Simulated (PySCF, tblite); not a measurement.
# C₃H₁₀BPS₂: geometry, infrared bands and NMR shifts

Aim: predict the infrared bands and NMR shifts of C₃H₁₀BPS₂ (`CC(=S)CS[BH2-][PH3+]`).

Programs: tblite 0.8.0 and PySCF 2.14.0, with density-fitted response routines of our own. Each step states its level of theory. These are calculated values for one molecule in the gas phase, unless marked as measured. Atoms count from 0, in the outputs and in this text.

**1. The starting structure**

17 atoms, charge 0, multiplicity 1; geometry from: force field or distance geometry start.

Bonds of the start (Å): C0–C1 1.51, C1–S2 1.40, C1–C3 1.51, C3–S4 1.83, S4–B5 1.89, B5–P6 1.92, C0–H7 1.10, C0–H8 1.11, C0–H9 1.13, C3–H10 1.14, C3–H11 1.09, B5–H12 1.19, B5–H13 1.17, P6–H14 1.41, P6–H15 1.39, P6–H16 1.40.

**2. Optimising the geometry with GFN2-xTB**

The job: settings as JSON, then the geometry in Å.

```
{"job": {"kind": "relax", "xc": "GFN2-xTB", "basis": "xTB"}, "charge": 0, "multiplicity": 1}
C     -2.453600     0.591000     0.573600
C     -1.752600     0.590500    -0.766300
S     -1.780900     1.750400    -1.546800
C     -1.018300    -0.663300    -1.181200
S      0.334200    -0.862800     0.030900
B      1.530800     0.570700    -0.267600
P      2.906200     0.370900     1.054700
H     -2.753800     1.593500     0.907300
H     -1.849300     0.070800     1.344100
H     -3.345200    -0.084100     0.403500
H     -1.697500    -1.554200    -0.970700
H     -0.687100    -0.625400    -2.216100
H      2.003100     0.385600    -1.344100
H      1.043800     1.633500    -0.190100
H      2.277500     0.625700     2.292000
H      3.958100     1.250400     0.812400
H      3.277600    -0.981600     1.054500
```

Command:

```console
$ OMP_NUM_THREADS=1 python probes_run.py task.json out
```

This one command runs all jobs of the session in turn.

**Question.** This job is followed by: GFN2-xTB harmonic vibrations, gas phase; GIAO PBE0/pcSseg-1 NMR shielding, non-relativistic, gas phase. Predict these results of the whole session: strongest single infrared mode (GFN2-xTB); zero-point energy (GFN2-xTB); ¹³C shifts against TMS (PBE0/pcSseg-1); ¹H shifts against TMS (PBE0/pcSseg-1, means over atoms taken as alike); ³³S shifts against CS2 (PBE0/pcSseg-1); ¹¹B shifts against BF3·OEt2 (PBE0/pcSseg-1); ³¹P shifts against H3PO4 (PBE0/pcSseg-1).

**Answer**, as computed:

| quantity | value |
| --- | --- |
| strongest single infrared mode (GFN2-xTB) | 2286 cm⁻¹, 329 km/mol |
| zero-point energy (GFN2-xTB) | 75.8 kcal/mol |
| ¹³C shifts against TMS (PBE0/pcSseg-1) | 276.5, 60.1, 42.4 ppm |
| ¹H shifts against TMS (PBE0/pcSseg-1, means over atoms taken as alike) | 3.99, 3.93, 3.07, 2.75 ppm |
| ³³S shifts against CS2 (PBE0/pcSseg-1) | 872, -57 ppm |
| ¹¹B shifts against BF3·OEt2 (PBE0/pcSseg-1) | -30.3 ppm |
| ³¹P shifts against H3PO4 (PBE0/pcSseg-1) | -187.4 ppm |

**Reading.** The optimisation took 176 steps and gained 2.484 eV; among the close pairs (by a distance rule), C1–S2 changed most, from 1.398 to 1.634 Å. The lowest mode is imaginary (34i cm⁻¹), so the xTB geometry is not a minimum. The strongest single mode, at 2286 cm⁻¹, moves mainly H15. GFN2-xTB is a fitted tight-binding method: band positions and strengths are rough. Its intensities can rank the bands wrongly. The most deshielded carbon is C1 (thiocarbonyl carbon), at 276.5 ppm: low-lying n→π* states of the double bond to the heteroatom give a large paramagnetic term (-350 ppm). At PBE0/pcSseg-1: Shielding is most anisotropic at S2 (span 1901 ppm, paramagnetic term -1426 ppm).

Wall time with 17 atoms in the input: PBE0/pcSseg-1 NMR shielding in PySCF, 66 s on one thread of Arm Neoverse N1. The hosts were shared, so the times are rough.
